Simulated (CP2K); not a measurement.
# BLYP-D3(BJ)/DZVP-MOLOPT-SR-GTH (core potential) run of C2H3BrO (acetyl bromide)

Aim: the energy change on altering one bond length of C2H3BrO (acetyl bromide) at BLYP-D3(BJ)/DZVP-MOLOPT-SR-GTH (core potential), from 2 runs. 

The results are computed with CP2K 2026.2.

1 further run of the same task is left out (set aside as unsound or not needed).

### 1 The structure to begin with

The species is C2H3BrO (7 atoms), meant as a singlet with charge 0. SMILES: `CC(=O)Br`. Geometry: relaxed at PBE0-D4/def2-TZVP.

Bond lengths: C1–C2 1.490 Å, C2–O3 1.176 Å, C2–Br4 1.977 Å, C1–H5 1.089 Å, C1–H6 1.091 Å, C1–H7 1.091 Å. Angles: C1–C2–O3 128.3°, C1–C2–Br4 111.6°, O3–C2–Br4 120.1°, C2–C1–H5 109.4°, C2–C1–H6 109.3°, C2–C1–H7 109.3°, H5–C1–H6 110.7°, H5–C1–H7 110.7°, H6–C1–H7 107.4°.

### 2 A single-point energy at BLYP-D3(BJ)/DZVP-MOLOPT-SR-GTH (core potential)

gas.inp

```
&FORCE_EVAL
 METHOD QUICKSTEP
 &DFT
  BASIS_SET_FILE_NAME BASIS_MOLOPT
  POTENTIAL_FILE_NAME GTH_POTENTIALS
  &QS
   METHOD GPW
   EPS_DEFAULT 1.0E-10
  &END QS
  ! real-space grids
  &MGRID
   CUTOFF 400
   REL_CUTOFF 50
   NGRIDS 4
  &END MGRID
  ! no periodic images
  &POISSON
   PERIODIC NONE
   POISSON_SOLVER MULTIPOLE
  &END POISSON
  ! self-consistent field
  &SCF
   SCF_GUESS ATOMIC
   EPS_SCF 1.0E-06
   MAX_SCF 100
   ADDED_MOS 10
   &DIAGONALIZATION
    ALGORITHM STANDARD
   &END DIAGONALIZATION
   &MIXING
    METHOD DIRECT_P_MIXING
    ALPHA 0.4
   &END MIXING
  &END SCF
  ! functional
  &XC
   &XC_FUNCTIONAL BLYP
   &END XC_FUNCTIONAL
   &VDW_POTENTIAL
    POTENTIAL_TYPE PAIR_POTENTIAL
    &PAIR_POTENTIAL
     TYPE DFTD3(BJ)
     PARAMETER_FILE_NAME dftd3.dat
     REFERENCE_FUNCTIONAL BLYP
     R_CUTOFF 15
    &END PAIR_POTENTIAL
   &END VDW_POTENTIAL
  &END XC
  ! extra output
  &PRINT
   &MOMENTS
    PERIODIC F
    REFERENCE COM
    MAX_MOMENT 1
   &END MOMENTS
   &MO ON
    ENERGIES T
    OCCUPATION_NUMBERS T
    NDIGITS 6
    &EACH
     QS_SCF 0
    &END EACH
    ADD_LAST NUMERIC
   &END MO
   &HIRSHFELD OFF
   &END HIRSHFELD
  &END PRINT
 &END DFT
 ! structure
 &SUBSYS
  &CELL
   ABC 9 9.9 10.1
   PERIODIC NONE
  &END CELL
  &COORD
   C      0.317220     0.588950     0.223620
   C     -0.346220    -0.731400     0.032370
   O     -0.609500    -1.539260     0.844740
   Br    -0.791980    -1.052340    -1.866800
   H      0.547050     0.728270     1.279450
   H     -0.343270     1.379670    -0.135480
   H      1.226720     0.626100    -0.377900
  &END COORD
  &TOPOLOGY
   &CENTER_COORDINATES
   &END CENTER_COORDINATES
  &END TOPOLOGY
  &KIND C
   BASIS_SET DZVP-MOLOPT-SR-GTH-q4
   POTENTIAL GTH-BLYP-q4
  &END KIND
  &KIND O
   BASIS_SET DZVP-MOLOPT-SR-GTH-q6
   POTENTIAL GTH-BLYP-q6
  &END KIND
  &KIND Br
   BASIS_SET DZVP-MOLOPT-SR-GTH-q7
   POTENTIAL GTH-BLYP-q7
  &END KIND
  &KIND H
   BASIS_SET DZVP-MOLOPT-SR-GTH-q1
   POTENTIAL GTH-BLYP-q1
  &END KIND
 &END SUBSYS
&END FORCE_EVAL

&GLOBAL
 PROJECT_NAME gas
 RUN_TYPE ENERGY
 PRINT_LEVEL MEDIUM
&END GLOBAL
```

The run is started by

```sh
OMP_NUM_THREADS=1 cp2k.psmp -i gas.inp > gas.out 2>&1
```

What it wrote:

```text
CP2K| version string:                                       CP2K version 2026.2
[...]
 GLOBAL| Method name                                                        CP2K
[...]
 GLOBAL| Run type                                                         ENERGY
[...]
 DFT| Spin restricted Kohn-Sham (RKS) calculation                            RKS
 DFT| Multiplicity                                                             1
[...]
 DFT| Charge                                                                   0
[...]
 FUNCTIONAL| BECKE88:
 FUNCTIONAL| LYP:
[...]
 QS| Method:                                                                 GPW
[...]
 QS| Density cutoff [a.u.]:                                                200.0
[...]
 QS| Relative density cutoff [a.u.]:                                        25.0
[...]
                             - Atoms:                                          7
[...]
                             - Spherical basis functions:                     67
[...]
 Number of electrons:                                                         24
[...]
     1 P_Mix/Diag. 0.40E+00    0.7     0.92890102       -41.9651077813 -4.20E+01
[...]
    14 DIIS/Diag.  0.51E-06    0.7     0.00000041       -42.5080808760 -3.25E-11
  *** SCF run converged in    14 steps ***
[...]
  Overlap energy of the core charge distribution:               0.00000197540221
  Self energy of the core charge distribution:               -100.29835788247152
  Core Hamiltonian energy:                                     27.97728475156744
  Hartree energy:                                              40.35583372853806
  Exchange-correlation energy:                                -10.53178675142450
  Dispersion energy:                                           -0.01105669761029
  Total energy:                                               -42.50808087599859
[...]
                     Mulliken Population Analysis
 #  Atom  Element  Kind  Atomic population                           Net charge
       1     C        1          4.213267                             -0.213267
       2     C        1          3.740261                              0.259739
       3     O        2          6.173121                             -0.173121
       4     Br       3          7.136520                             -0.136520
       5     H        4          0.917791                              0.082209
       6     H        4          0.909606                              0.090394
       7     H        4          0.909434                              0.090566
 # Total charge                             24.000000                 -0.000000
[...]
  Dipole moment [Debye]
    X=  0.1241022E+01 Y=  0.2430063E+01 Z=  0.4014652E+00  Total=      2.7579912
 ENERGY| Total FORCE_EVAL ( QS ) energy [hartree]            -42.508080875998594
[...]
```

It took 11 s on 1 thread of Arm Neoverse V2, shared host; peak memory 0.77 GiB.

### 3 The distorted shape

qs.inp

```
&GLOBAL
 PROJECT qs
 RUN_TYPE ENERGY
 PRINT_LEVEL MEDIUM
&END GLOBAL

&FORCE_EVAL
 METHOD QS
 &DFT
  BASIS_SET_FILE_NAME BASIS_MOLOPT
  POTENTIAL_FILE_NAME GTH_POTENTIALS
  &QS
   METHOD GPW
   EPS_DEFAULT 1.0E-10
  &END QS
  &MGRID
   CUTOFF 400
   REL_CUTOFF 50
   NGRIDS 4
  &END MGRID
  &POISSON
   PERIODIC NONE
   POISSON_SOLVER MULTIPOLE
  &END POISSON
  &SCF
   SCF_GUESS ATOMIC
   EPS_SCF 1.0E-06
   MAX_SCF 150
   ADDED_MOS 10
   &DIAGONALIZATION
    ALGORITHM STANDARD
   &END DIAGONALIZATION
   &MIXING
    METHOD BROYDEN_MIXING
    ALPHA 0.4
    NBUFFER 8
   &END MIXING
  &END SCF
  &XC
   &XC_FUNCTIONAL BLYP
   &END XC_FUNCTIONAL
   &VDW_POTENTIAL
    POTENTIAL_TYPE PAIR_POTENTIAL
    &PAIR_POTENTIAL
     TYPE DFTD3(BJ)
     PARAMETER_FILE_NAME dftd3.dat
     REFERENCE_FUNCTIONAL BLYP
     R_CUTOFF 15
    &END PAIR_POTENTIAL
   &END VDW_POTENTIAL
  &END XC
  &PRINT
   &MOMENTS
    PERIODIC F
    REFERENCE COM
    MAX_MOMENT 1
   &END MOMENTS
   &MO ON
    ENERGIES T
    OCCUPATION_NUMBERS T
    NDIGITS 6
    &EACH
     QS_SCF 0
    &END EACH
    ADD_LAST NUMERIC
   &END MO
   &HIRSHFELD OFF
   &END HIRSHFELD
  &END PRINT
 &END DFT
 &SUBSYS
  &CELL
   ABC 9 10.2 10.1
   PERIODIC NONE
  &END CELL
  &COORD
   C      4.599850     5.650134     5.567295
   C      3.936410     4.329784     5.376045
   O      3.673130     3.521924     6.188415
   Br     3.490650     4.008844     3.476875
   H      4.829680     5.789454     6.623125
   H      3.741209     6.678075     5.100463
   H      5.509350     5.687284     4.965775
  &END COORD
  &KIND C
   BASIS_SET DZVP-MOLOPT-SR-GTH-q4
   POTENTIAL GTH-BLYP-q4
  &END KIND
  &KIND O
   BASIS_SET DZVP-MOLOPT-SR-GTH-q6
   POTENTIAL GTH-BLYP-q6
  &END KIND
  &KIND Br
   BASIS_SET DZVP-MOLOPT-SR-GTH-q7
   POTENTIAL GTH-BLYP-q7
  &END KIND
  &KIND H
   BASIS_SET DZVP-MOLOPT-SR-GTH-q1
   POTENTIAL GTH-BLYP-q1
  &END KIND
 &END SUBSYS
&END FORCE_EVAL
```

The run is started by

```sh
OMP_NUM_THREADS=1 cp2k.psmp -i qs.inp -o qs.out
```

What it wrote, shortened:

```text
CP2K| version string:                                       CP2K version 2026.2
[...]
 GLOBAL| Method name                                                        CP2K
[...]
 GLOBAL| Run type                                                         ENERGY
[...]
 DFT| Spin restricted Kohn-Sham (RKS) calculation                            RKS
 DFT| Multiplicity                                                             1
[...]
 DFT| Charge                                                                   0
[...]
 FUNCTIONAL| BECKE88:
 FUNCTIONAL| LYP:
[...]
 QS| Method:                                                                 GPW
[...]
 QS| Density cutoff [a.u.]:                                                200.0
[...]
 QS| Relative density cutoff [a.u.]:                                        25.0
[...]
                             - Atoms:                                          7
[...]
                             - Spherical basis functions:                     67
[...]
 Number of electrons:                                                         24
[...]
     1 NoMix/Diag. 0.40E+00    0.7     0.92507225       -41.9050942336 -4.19E+01
[...]
    18 Broy./Diag. 0.40E+00    0.9     0.00000067       -42.4722711976 -1.16E-06
  *** SCF run converged in    18 steps ***
[...]
  Overlap energy of the core charge distribution:               0.00000167890107
  Self energy of the core charge distribution:               -100.29835788247152
  Core Hamiltonian energy:                                     27.76782447267319
  Hartree energy:                                              40.52311609525893
  Exchange-correlation energy:                                -10.45342132917581
  Dispersion energy:                                           -0.01143423282384
  Total energy:                                               -42.47227119763799
[...]
                     Mulliken Population Analysis
 #  Atom  Element  Kind  Atomic population                           Net charge
       1     C        1          4.259005                             -0.259005
       2     C        1          3.770609                              0.229391
       3     O        2          6.171730                             -0.171730
[...]
  Dipole moment [Debye]
    X=  0.1166921E+01 Y=  0.2569409E+01 Z=  0.3766046E+00  Total=      2.8469983
 ENERGY| Total FORCE_EVAL ( QS ) energy [hartree]            -42.472271197637994
[...]
```

It took 17 s on 1 thread of Arm Neoverse V2, shared host; peak memory 1.4 GiB.

### 4 Results

At BLYP-D3(BJ)/DZVP-MOLOPT-SR-GTH (core potential):

| quantity | value |
| --- | --- |
| first shape: total energy | -42.50808 Eh |
| first shape: dipole moment | 2.76 D |
| first shape: HOMO energy | -6.62 eV |
| first shape: LUMO energy | -1.94 eV |
| first shape: HOMO–LUMO gap | 4.67 eV |
| first shape: dispersion energy | -29.03 kJ/mol |
| distorted shape: total energy | -42.47227 Eh |
| distorted shape: dipole moment | 2.85 D |
| distorted shape: HOMO energy | -6.57 eV |
| distorted shape: LUMO energy | -2.10 eV |
| distorted shape: HOMO–LUMO gap | 4.48 eV |
| distorted shape: dispersion energy | -30.02 kJ/mol |
| energy change with the C1–H6 bond stretched from 1.091 to 1.418 Å | 0.974 eV |

**Reading.** With the C1–H6 bond stretched from 1.091 to 1.418 Å the energy rises by 0.97 eV (22.5 kcal/mol). The first shape isn't relaxed at this level, so the change isn't measured from a minimum.
